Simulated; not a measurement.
# LiBH4: one candidate structure, part 3 of 4

Aim: relax LiBH4 from this start, scheelite type (I4_1/a, No. 88), and see where it ends.

DFT PBE, scalar-relativistic, plane waves, PAW. Earlier steps stand in the parts before.

### 4 Relaxing cell and atoms

Input file input.yaml:

```yaml
crystal:
  lattice:
    - [-1.8862913631, 1.8862913631, 8.3455809868]
    - [1.8862913631, -1.8862913631, 8.3455809868]
    - [1.8862913631, 1.8862913631, -8.3455809868]
  atoms:
    - { symbol: Li, position: [0.75, 0.25, 0.5] }
    - { symbol: Li, position: [0.0, 0.0, 0.0] }
    - { symbol: B, position: [0.25, 0.75, 0.5] }
    - { symbol: B, position: [0.5, 0.5, 0.0] }
    - { symbol: H, position: [0.6429120685, 0.6262707234, 0.3600962544] }
    - { symbol: H, position: [0.3762707234, 0.516174469, 0.4833586549] }
    - { symbol: H, position: [0.266174469, 0.2828158141, 0.6399037456] }
    - { symbol: H, position: [0.0328158141, 0.8929120685, 0.5166413451] }
    - { symbol: H, position: [0.1070879315, 0.6237292766, 0.1399037456] }
    - { symbol: H, position: [0.3737292766, 0.733825531, 0.0166413451] }
    - { symbol: H, position: [0.483825531, 0.9671841859, 0.8600962544] }
    - { symbol: H, position: [0.7171841859, 0.3570879315, 0.9833586549] }
basis:
  ecutwfc: 420
kpoints:
  mp_grid: { grid: [8, 8, 8] }
hamiltonian:
  xc: pbe
scf:
  occupations: { method: gaussian, width: 0.02 }
output:
  forces: true
  stress: true
  eigenvalues: true
relax:
  adjacent_minimum: "off"
  f_tol: 0.01
  max_steps: 80
  cell: { stress_tol: 0.05 }
```

On the command line:

```sh
dft run input.yaml --threads 1 --pin off --max-ram 2560MiB --backend cpu --events-out ev --progress --plain --runs-dir out
```

The log of the run:

```text
Warning: RAYON_NUM_THREADS=1 ignored (pool sized by the plan → 1); use --threads N
basis.fft_grid_basis auto: the FFT boxes are laid along the combinations [[1, 0, 1], [0, 1, 1], [0, 0, 1]] of the cell's own vectors, 3.773, 3.773 and 8.762 Å long. The dense box has 27×27×60 points. Along the cell's own vectors, as sized, it would have 60×60×60, 4.94 times as many. Of the 8 symmetry operations that the crystal satisfies within crystal.symmetry.tolerance (time reversal apart; of a slab, those that keep its plane) the dense box along the cell's own vectors carries 8, and the one as laid loses 7 of those. basis.fft_grid_basis: typed keeps the cell's own vectors: state it where this run's energies or levels are differenced outside the engine with another run's, or held beside a run that keeps those vectors.
Engine: dft, aarch64-unknown-linux-gnu
Pseudopotentials: kind: paw
Pseudopotential: Li, paw, valence charge 3, recommended cutoff 420 eV (normal), Li.paw
Pseudopotential: B, paw, valence charge 3, recommended cutoff 420 eV (normal), B.paw
Pseudopotential: H, paw, valence charge 1, recommended cutoff 420 eV (normal), H.paw
Functional definition: PBE
  parameter kappa = 0.804
  parameter beta = 0.06672455060314922
  exchange = pbe_x(kappa = kappa, mu = beta*pi^2/3)
  correlation = pbe_c(beta = beta)
Crystal: 12 atoms, lattice volume = 118.777 Å³
Basis set: ecut = 420 eV, 2311 PW (Γ), FFT grids on a1+a3, a2+a3, a3, exchange–correlation on 54×54×120 points (8 copies of the dense FFT grid, shifted against one another)
Bands: 22, of which v1, the nominal top of the filled ones, is band 10 counted from 1 (9 counted from 0)
Symmetry: 8 space group operations
Space group: I41/a (ITA 88), of the structure as read, at distance tolerance 4.9e-5 Å
k-points: 78 of 512
Non-local potential: Li, projectors of the file, l = 0: 3, l = 1: 2, l = 2: 1
Non-local potential: B, projectors of the file, l = 0: 2, l = 1: 2, l = 2: 1
Non-local potential: H, projectors of the file, l = 0: 2, l = 1: 1
PAW form: soft (Blöchl's): semilocal exchange-correlation on the pseudo side does not see the compensation charge
PAW one-centre angular grid: Li, 110 points (default); XC on 64 Gauss nodes
PAW one-centre angular grid: B, 110 points (default); XC on 64 Gauss nodes
PAW one-centre angular grid: H, 110 points (default); XC on 64 Gauss nodes
Initial density: superposition of atomic densities (neutral atoms: chi_scale 0, normalization atom), corrected by the library's trained network
Initial wavefunctions: pseudopotential atomic-orbital guess
Functional: x = pbe(κ = 0.804, μ = 0.2195149727645171), c = pbe(β = 0.06672455060314922)
SCF iter   1: F=—  HF=-851.526670 eV  |F-HF|=—  |Δ(HF+E_count)|=         —  Δρ=1.21e-3  dr2=2.67e-3  ethr=1.77e-3  ⟨swp⟩=6.2  Hψ=9302  notcnv=0  defer=39
preconditioner: auto → Resta (q_TF=auto, 2.027 Å⁻¹)  ε∞=2.3  [insulator: Δε(μ)=5.789 eV  Ē_g=12.096 eV  σ=0.020 eV  W_gap=1.00  n_scr=20 (ndim 8)  ℏωp=13.6 eV  f_vac=0.066  D(μ)=0.00/eV (n_scr^D=0)  ε∞_Penn≈2.3]
SCF iter   2: F=—  HF=-851.527612 eV  |F-HF|=—  |Δ(HF+E_count)|=   9.42e-4  Δρ=6.78e-4  dr2=8.90e-4  ethr=1.33e-5  ⟨swp⟩=2.6  Hψ=3146  notcnv=0  defer=444
SCF iter   3: F=—  HF=-851.528403 eV  |F-HF|=—  |Δ(HF+E_count)|=   7.90e-4  Δρ=9.35e-5  dr2=1.56e-5  ethr=4.45e-6  ⟨swp⟩=2.0  Hψ=2388  notcnv=0  defer=444
SCF iter   4: F=—  HF=-851.528435 eV  |F-HF|=—  |Δ(HF+E_count)|=   3.20e-5  Δρ=2.63e-5  dr2=1.11e-6  ethr=7.80e-8  ⟨swp⟩=2.0  Hψ=1890  notcnv=0  defer=444
iter 5 did not close the SCF: its close was put off for the readings that it lacked (scf_convergence_deferred on its scf_iter line)
SCF iter   5: F=-851.528435 eV  HF=-851.528435 eV  |F-HF|=1.51e-7  |Δ(HF+E_count)|=   3.78e-7  Δρ=6.79e-6  dr2=4.27e-8  ethr=5.55e-9  ⟨swp⟩=2.0  Hψ=1896  notcnv=0  defer=444
SCF iter   6: F=-851.528435 eV  HF=-851.528435 eV  |F-HF|=5.83e-9  |Δ(HF+E_count)|=   1.66e-7  Δρ=1.10e-6  dr2=1.50e-9  ethr=2.14e-10  ⟨swp⟩=6.7  Hψ=7905  notcnv=0
SCF 1 converged in 6 iterations: F = -851.528435 eV  dr2 = 1.50e-9
relax step   1: F+E_penalty+E_count = -851.52843517 eV  Δ(F+E_penalty+E_count) = +0.000e0 eV  max|allowed force component| = 1.316e-3 eV/Å  Δτ_max = 0.0000 Å  P = +0.047 GPa  Ω = 118.777 Å³  (6 SCF iters, dr2 threshold 1.00e-7 eV, accepted)
Crystal: 12 atoms, lattice volume = 119.536 Å³
Basis set: ecut = 420 eV, 2353 PW (Γ), FFT grids on a1+a3, a2+a3, a3, exchange–correlation on 54×54×120 points (8 copies of the dense FFT grid, shifted against one another)
Initial density: handed on by an earlier stage of this run
Initial wavefunctions: those handed on with the density
iter 1 solved again at ethr=3.31e-6 eV; its pass at ethr=3.10e-3 eV (dr2=6.62e-4 eV) is discarded
SCF iter   1: F=—  HF=-851.528830 eV  |F-HF|=—  |Δ(HF+E_count)|=         —  Δρ=9.41e-4  dr2=6.43e-4  ethr=3.31e-6  ⟨swp⟩=2.1  Hψ=9753  notcnv=0
preconditioner: auto → Resta (q_TF=auto, 2.025 Å⁻¹)  ε∞=2.3  [insulator: Δε(μ)=5.795 eV  Ē_g=12.079 eV  σ=0.020 eV  W_gap=1.00  n_scr=20 (ndim 8)  ℏωp=13.6 eV  f_vac=0.072  D(μ)=0.00/eV (n_scr^D=0)  ε∞_Penn≈2.3]
SCF iter   2: F=—  HF=-851.528829 eV  |F-HF|=—  |Δ(HF+E_count)|=   1.30e-6  Δρ=4.72e-4  dr2=1.72e-4  ethr=3.22e-6  ⟨swp⟩=1.0  Hψ=1716  notcnv=0
SCF iter   3: F=—  HF=-851.528874 eV  |F-HF|=—  |Δ(HF+E_count)|=   4.51e-5  Δρ=5.34e-5  dr2=4.28e-6  ethr=8.60e-7  ⟨swp⟩=2.1  Hψ=2345  notcnv=0
SCF iter   4: F=—  HF=-851.528887 eV  |F-HF|=—  |Δ(HF+E_count)|=   1.25e-5  Δρ=2.20e-5  dr2=1.00e-6  ethr=2.14e-8  ⟨swp⟩=2.0  Hψ=2340  notcnv=0
SCF iter   5: F=-851.528887 eV  HF=-851.528887 eV  |F-HF|=1.53e-8  |Δ(HF+E_count)|=   5.97e-8  Δρ=5.74e-6  dr2=3.13e-8  ethr=6.83e-10  ⟨swp⟩=2.8  Hψ=5178  notcnv=0
SCF 2 converged in 5 iterations: F = -851.528887 eV  dr2 = 3.13e-8
relax step   2: F+E_penalty+E_count = -851.52888667 eV  Δ(F+E_penalty+E_count) = -4.515e-4 eV  max|allowed force component| = 6.581e-4 eV/Å  Δτ_max = 0.0055 Å  P = +0.053 GPa  Ω = 119.536 Å³  energy of the carried Pulay correction = -7.944e-4 eV  (5 SCF iters, dr2 threshold 1.37e-7 eV, accepted)
Crystal: 12 atoms, lattice volume = 123.361 Å³
Basis set: ecut = 420 eV, 2425 PW (Γ), FFT grids on a1+a3, a2+a3, a3, exchange–correlation on 54×54×120 points (8 copies of the dense FFT grid, shifted against one another)
iter 1 solved again at ethr=7.59e-5 eV; its pass at ethr=3.10e-3 eV (dr2=1.52e-2 eV) is discarded
SCF iter   1: F=—  HF=-851.528234 eV  |F-HF|=—  |Δ(HF+E_count)|=         —  Δρ=4.46e-3  dr2=1.57e-2  ethr=7.59e-5  ⟨swp⟩=2.2  Hψ=9916  notcnv=0
preconditioner: auto → Resta (q_TF=auto, 2.015 Å⁻¹)  ε∞=2.2  [insulator: Δε(μ)=5.821 eV  Ē_g=12.012 eV  σ=0.020 eV  W_gap=1.00  n_scr=20 (ndim 8)  ℏωp=13.4 eV  f_vac=0.138  D(μ)=0.00/eV (n_scr^D=0)  ε∞_Penn≈2.2]
SCF iter   2: F=—  HF=-851.527034 eV  |F-HF|=—  |Δ(HF+E_count)|=   1.20e-3  Δρ=2.23e-3  dr2=4.23e-3  ethr=7.59e-5  ⟨swp⟩=2.0  Hψ=2639  notcnv=0
SCF iter   3: F=—  HF=-851.527661 eV  |F-HF|=—  |Δ(HF+E_count)|=   6.27e-4  Δρ=2.74e-4  dr2=1.20e-4  ethr=2.12e-5  ⟨swp⟩=3.0  Hψ=3276  notcnv=0
SCF iter   4: F=—  HF=-851.527756 eV  |F-HF|=—  |Δ(HF+E_count)|=   9.46e-5  Δρ=9.96e-5  dr2=2.34e-5  ethr=6.00e-7  ⟨swp⟩=2.0  Hψ=2894  notcnv=0
SCF iter   5: F=—  HF=-851.527763 eV  |F-HF|=—  |Δ(HF+E_count)|=   7.13e-6  Δρ=2.79e-5  dr2=7.49e-7  ethr=1.17e-7  ⟨swp⟩=2.2  Hψ=2234  notcnv=0
SCF iter   6: F=-851.527763 eV  HF=-851.527763 eV  |F-HF|=4.00e-8  |Δ(HF+E_count)|=   5.49e-7  Δρ=3.39e-6  dr2=1.37e-8  ethr=5.02e-10  ⟨swp⟩=5.7  Hψ=7571  notcnv=0
SCF 3 converged in 6 iterations: F = -851.527763 eV  dr2 = 1.37e-8
relax step   3: F+E_penalty+E_count = -851.52776332 eV  Δ(F+E_penalty+E_count) = +1.123e-3 eV  max|allowed force component| = 1.331e-2 eV/Å  Δτ_max = 0.0260 Å  P = +0.090 GPa  Ω = 123.361 Å³  energy of the carried Pulay correction = -4.725e-3 eV  (6 SCF iters, dr2 threshold 1.00e-7 eV, accepted)
[... from here on, the SCF cycles and remarks between the steps are left out ...]
relax step   4: F+E_penalty+E_count = -851.51137625 eV  Δ(F+E_penalty+E_count) = +1.639e-2 eV  max|allowed force component| = 1.974e-1 eV/Å  Δτ_max = 0.0129 Å  P = -0.968 GPa  Ω = 125.007 Å³  energy of the carried Pulay correction = -6.378e-3 eV  (6 SCF iters, dr2 threshold 3.85e-8 eV, rejected (line search))
relax step   5: F+E_penalty+E_count = -851.52733513 eV  Δ(F+E_penalty+E_count) = +4.282e-4 eV  max|allowed force component| = 1.635e-3 eV/Å  Δτ_max = 0.0035 Å  P = -0.000 GPa  Ω = 123.935 Å³  energy of the carried Pulay correction = -5.304e-3 eV  (7 SCF iters, accepted)
relax step   6: F+E_penalty+E_count = -851.52724878 eV  Δ(F+E_penalty+E_count) = +8.635e-5 eV  max|allowed force component| = 1.741e-3 eV/Å  Δτ_max = 0.0039 Å  P = -0.013 GPa  Ω = 124.067 Å³  energy of the carried Pulay correction = -5.437e-3 eV  (6 SCF iters, accepted)
relax step   7: F+E_penalty+E_count = -851.53450649 eV  Δ(F+E_penalty+E_count) = -7.258e-3 eV  max|allowed force component| = 2.255e-3 eV/Å  Δτ_max = 0.0000 Å  P = +0.035 GPa  Ω = 124.067 Å³  stress off target by 8.99e-2 GPa  SCF on the basis re-selected at this cell (its energy is not comparable with the rows above)  (6 SCF iters)
relax step   8: F+E_penalty+E_count = -851.53319210 eV  Δ(F+E_penalty+E_count) = +1.314e-3 eV  max|allowed force component| = 4.697e-3 eV/Å  Δτ_max = 0.0215 Å  P = +0.047 GPa  Ω = 126.509 Å³  energy of the carried Pulay correction = -2.520e-3 eV  (6 SCF iters, dr2 threshold 2.02e-8 eV, accepted)
relax step   9: F+E_penalty+E_count = -851.53196860 eV  Δ(F+E_penalty+E_count) = +1.223e-3 eV  max|allowed force component| = 4.048e-3 eV/Å  Δτ_max = 0.0075 Å  P = +0.028 GPa  Ω = 127.828 Å³  energy of the carried Pulay correction = -3.927e-3 eV  (6 SCF iters, dr2 threshold 1.47e-8 eV, accepted)
relax step  10: F+E_penalty+E_count = -851.53640360 eV  Δ(F+E_penalty+E_count) = -4.435e-3 eV  max|allowed force component| = 3.842e-3 eV/Å  Δτ_max = 0.0000 Å  P = +0.041 GPa  Ω = 127.828 Å³  stress off target by 8.18e-2 GPa  SCF on the basis re-selected at this cell (its energy is not comparable with the rows above)  (6 SCF iters)
relax step  11: F+E_penalty+E_count = -851.53582182 eV  Δ(F+E_penalty+E_count) = +5.818e-4 eV  max|allowed force component| = 3.855e-4 eV/Å  Δτ_max = 0.0041 Å  P = +0.006 GPa  Ω = 128.641 Å³  energy of the carried Pulay correction = -7.941e-4 eV  (5 SCF iters, dr2 threshold 1.67e-8 eV, accepted)
relax step  12: F+E_penalty+E_count = -851.53487807 eV  Δ(F+E_penalty+E_count) = +9.438e-4 eV  max|allowed force component| = 4.196e-4 eV/Å  Δτ_max = 0.0060 Å  P = -0.002 GPa  Ω = 129.730 Å³  energy of the carried Pulay correction = -1.850e-3 eV  (7 SCF iters, accepted)
iter 1 solved again at ethr=3.25e-8 eV; its pass at ethr=3.10e-3 eV (dr2=6.51e-6 eV) is discarded
SCF iter   1: F=—  HF=-851.535171 eV  |F-HF|=—  |Δ(HF+E_count)|=         —  Δρ=1.40e-4  dr2=8.56e-7  ethr=3.25e-8  ⟨swp⟩=3.5  Hψ=14506  notcnv=0
preconditioner: auto → Resta (q_TF=auto, 1.998 Å⁻¹)  ε∞=2.2  [insulator: Δε(μ)=5.889 eV  Ē_g=11.930 eV  σ=0.020 eV  W_gap=1.00  n_scr=20 (ndim 8)  ℏωp=13.0 eV  f_vac=0.150  D(μ)=0.00/eV (n_scr^D=0)  ε∞_Penn≈2.2]
SCF iter   2: F=—  HF=-851.536458 eV  |F-HF|=—  |Δ(HF+E_count)|=   1.29e-3  Δρ=7.09e-5  dr2=2.21e-7  ethr=4.28e-9  ⟨swp⟩=2.0  Hψ=2491  notcnv=0
SCF iter   3: F=—  HF=-851.536894 eV  |F-HF|=—  |Δ(HF+E_count)|=   4.35e-4  Δρ=1.43e-6  dr2=1.74e-9  ethr=1.10e-9  ⟨swp⟩=2.0  Hψ=2340  notcnv=0
SCF iter   4: F=—  HF=-851.536894 eV  |F-HF|=—  |Δ(HF+E_count)|=   4.67e-8  Δρ=3.96e-7  dr2=2.46e-10  ethr=1.00e-12  ⟨swp⟩=6.3  Hψ=7439  notcnv=0
SCF iter   5: F=-851.536894 eV  HF=-851.536894 eV  |F-HF|=4.15e-11  |Δ(HF+E_count)|=   1.74e-9  Δρ=8.71e-8  dr2=1.20e-11  ethr=1.00e-12  ⟨swp⟩=4.0  Hψ=4058  notcnv=0
SCF 13 converged in 5 iterations: F = -851.536894 eV  dr2 = 1.20e-11
relax step  13: F+E_penalty+E_count = -851.53689365 eV  Δ(F+E_penalty+E_count) = -2.016e-3 eV  max|allowed force component| = 3.611e-4 eV/Å  Δτ_max = 0.0000 Å  P = +0.011 GPa  Ω = 129.730 Å³  stress off target by 3.17e-2 GPa  SCF on the basis re-selected at this cell (its energy is not comparable with the rows above)  (5 SCF iters)
basis re-selected at this cell: Δ(F+E_penalty+E_count) = -2.016e-3 eV, ΔP = +0.013 GPa vs the last step (what re-selecting the basis moved, of the pressure what is left beyond the Pulay correction that the steps carried, after the strain that the cell walked since its last selection, with what the two solves' SCF thresholds leave and, on support functions, any second-order correction that the steps lacked; it is no measure of the basis error at this ecutwfc). This SCF's stress stands 3.17e-2 GPa from its target on what of the cell is left free (relax.cell.stress_tol is 5.00e-2 GPa) and its largest allowed force component is 3.61e-4 eV/Å (relax.f_tol is 1.00e-2 eV/Å): within both
SCF converged after 5 iterations
Free energy (F): -851.536894 eV
Harris-Foulkes:  -851.536894 eV  (|F-HF|=4.15e-11)
Internal energy: -851.536894 eV  (E = F + TS)
E sigma→0 (E₀):  -851.536894 eV
Fermi energy:    -0.275324 eV
--- Per-component energies (eV) ---
  E_band       = -275.019683
  E_kinetic    = 253.883802
  E_local      = -713.144857  (includes V_loc(G=0)·N_el)
  E_nonlocal   = -30.470267
  E_hartree    = 224.560482
  E_xc         = -158.725307
  E_vxc        = -197.730730  (∫ρ·V_xc dr)
  E_paw        = -203.974207  (= ΣΔE_a)
  E_vpaw       = -36.667808  (= ΣTr[D̂ρ^β])
  E_aug_tail   = -0.010738  (compensation charges beyond the density's cutoff)
  E_ewald      = -223.655801
  E_smearing   = -0.000000  (= −TS)
  E_closure    = 0.000000  (closes the sum)
  Σ components = -851.536894   (vs F -851.536894, Δ=0.00e0)
--- Forces (eV/Å), atoms counted from 1 ---
  atom   1  Li     0.00000000    -0.00000000     0.00000000
  atom   2  Li     0.00000000     0.00000000     0.00000000
  atom   3  B      0.00000000     0.00000000     0.00000000
  atom   4  B      0.00000000    -0.00000000     0.00000000
  atom   5  H      0.00011350     0.00000056    -0.00036108
  atom   6  H     -0.00000056     0.00011350    -0.00036108
  atom   7  H     -0.00011350    -0.00000056    -0.00036108
  atom   8  H      0.00000056    -0.00011350    -0.00036108
  atom   9  H     -0.00011350    -0.00000056     0.00036108
  atom  10  H      0.00000056    -0.00011350     0.00036108
  atom  11  H      0.00011350     0.00000056     0.00036108
  atom  12  H     -0.00000056     0.00011350     0.00036108
  max |Σ_I F_I| component: 4.88e-19 eV/Å
--- Stress (GPa, compression-positive) ---
        0.000443      -0.000003       0.000000
        0.000003       0.000443       0.000000
        0.000000      -0.000000       0.031737
  P = ⅓ Tr σ = 0.0109 GPa (0.109 kbar)
--- Band table (eV; the first three rows and the last of 78) ---
  k-point 0: bands = ["-46.7459", "-46.7459", "-9.8557", "-9.6828", "-5.2146", "-4.5542", "-3.4539", "-3.4539", "-3.4526", "-3.4526", "2.8366", "4.2724", "5.4585", "6.6597", "6.9212", "7.0556", "7.2715", "8.3417", "8.3417", "8.3735", "8.3735", "9.6136"]
  k-point 1: bands = ["-46.7458", "-46.7458", "-9.7139", "-9.5532", "-5.0609", "-4.4577", "-3.7117", "-3.7103", "-3.6457", "-3.6228", "3.2030", "3.9301", "5.4835", "6.1138", "6.8693", "7.0131", "7.2467", "7.5307", "7.6982", "8.1854", "8.3404", "8.7121"]
  k-point 2: bands = ["-46.7454", "-46.7454", "-9.3217", "-9.1958", "-4.6834", "-4.3115", "-4.2597", "-4.1837", "-4.1099", "-4.0637", "3.2489", "4.0846", "4.6678", "5.2703", "5.7301", "6.1371", "6.2085", "7.4695", "8.1441", "8.5849", "8.6120", "9.3911"]
  k-point 77: bands = ["-46.7459", "-46.7459", "-9.7728", "-9.7728", "-4.8953", "-4.8953", "-3.4770", "-3.4770", "-3.4293", "-3.4293", "3.4913", "3.4913", "5.9798", "5.9798", "7.0803", "7.0803", "7.8736", "7.8736", "8.1621", "8.1621", "9.0383", "9.0383"]
--- Relaxed structure (10 steps of the walk, 9 accepted, 3 SCFs on fresh bases) ---
  F+E_penalty+E_count = -851.53689365 eV   max|allowed force component| = 3.611e-4 eV/Å   (the final SCF, on the basis selected at the relaxed cell)
  cell:  # Å, volume = 129.7297 Å³
    - [-1.8835442492975745, 1.8835442492975745, 9.141717922847134]
    - [1.8835442492975745, -1.8835442492975745, 9.141717922847134]
    - [1.8835442492975745, 1.8835442492975745, -9.141717922847134]
  atoms:
    - { symbol: Li, position: [0.7500000000000001, 0.24999999999999997, 0.5000000000000001] }
    - { symbol: Li, position: [-2.0113757616794595e-19, -2.3466639783650346e-19, -1.8680343501053674e-19] }
    - { symbol: B, position: [0.24999999999999997, 0.7500000000000001, 0.5000000000000001] }
    - { symbol: B, position: [0.5, 0.5, -1.8680343501053734e-19] }
    - { symbol: H, position: [0.6419803735130685, 0.635684271240337, 0.3607418651364591] }
    - { symbol: H, position: [0.385684271240337, 0.5249424061038779, 0.49370389772726875] }
    - { symbol: H, position: [0.274942406103878, 0.28123850837660935, 0.639258134863541] }
    - { symbol: H, position: [0.03123850837660927, 0.8919803735130682, 0.5062961022727314] }
    - { symbol: H, position: [0.10801962648693164, 0.614315728759663, 0.13925813486354094] }
    - { symbol: H, position: [0.364315728759663, 0.7250575938961221, 0.006296102272731391] }
    - { symbol: H, position: [0.47505759389612207, 0.9687614916233909, 0.8607418651364593] }
    - { symbol: H, position: [0.7187614916233909, 0.3580196264869318, 0.9937038977272686] }
```

Wall time 2.6 min (1 thread of Arm Neoverse V1, shared host); peak memory 0.48 GiB.

Step by step:

```csv
step,energy from step 1 (eV/cell),largest force component (eV/Å),pressure (GPa),volume (Å³)
1,0.0000,0.0013,0.05,118.78
2,-0.0005,0.0007,0.05,119.54
3,0.0007,0.0133,0.09,123.36
4,0.0171,0.1974,-0.97,125.01
5,0.0011,0.0016,0.00,123.94
6,0.0012,0.0017,-0.01,124.07
7,-0.0061,0.0023,0.04,124.07
8,-0.0048,0.0047,0.05,126.51
9,-0.0035,0.0040,0.03,127.83
10,-0.0080,0.0038,0.04,127.83
11,-0.0074,0.0004,0.01,128.64
12,-0.0064,0.0004,0.00,129.73
13,-0.0085,0.0004,0.01,129.73
```

Step 1 is the start. Steps 7, 10, 13 each repeat the geometry before them on a plane-wave basis chosen anew, so the energy can jump there without any move. Step 4 was tried and not accepted.

Lengths and angles in the start's conventional setting:

|  | before | after | change |
| --- | --- | --- | --- |
| a (Å) | 3.773 | 3.767 | -0.1 % |
| b (Å) | 3.773 | 3.767 | -0.1 % |
| c (Å) | 16.691 | 18.283 | +9.5 % |
| volume (Å³/atom) | 9.90 | 10.81 | +9.2 % |
| shortest distance (Å) | 1.225 | 1.225 | 0.0 % |
| space group (0.01 Å) | I4_1/a | I4_1/a | same |

The run keeps the 8 symmetry operations of the start, so it could not have lowered the symmetry.

(Continued in part 4 of 4.)
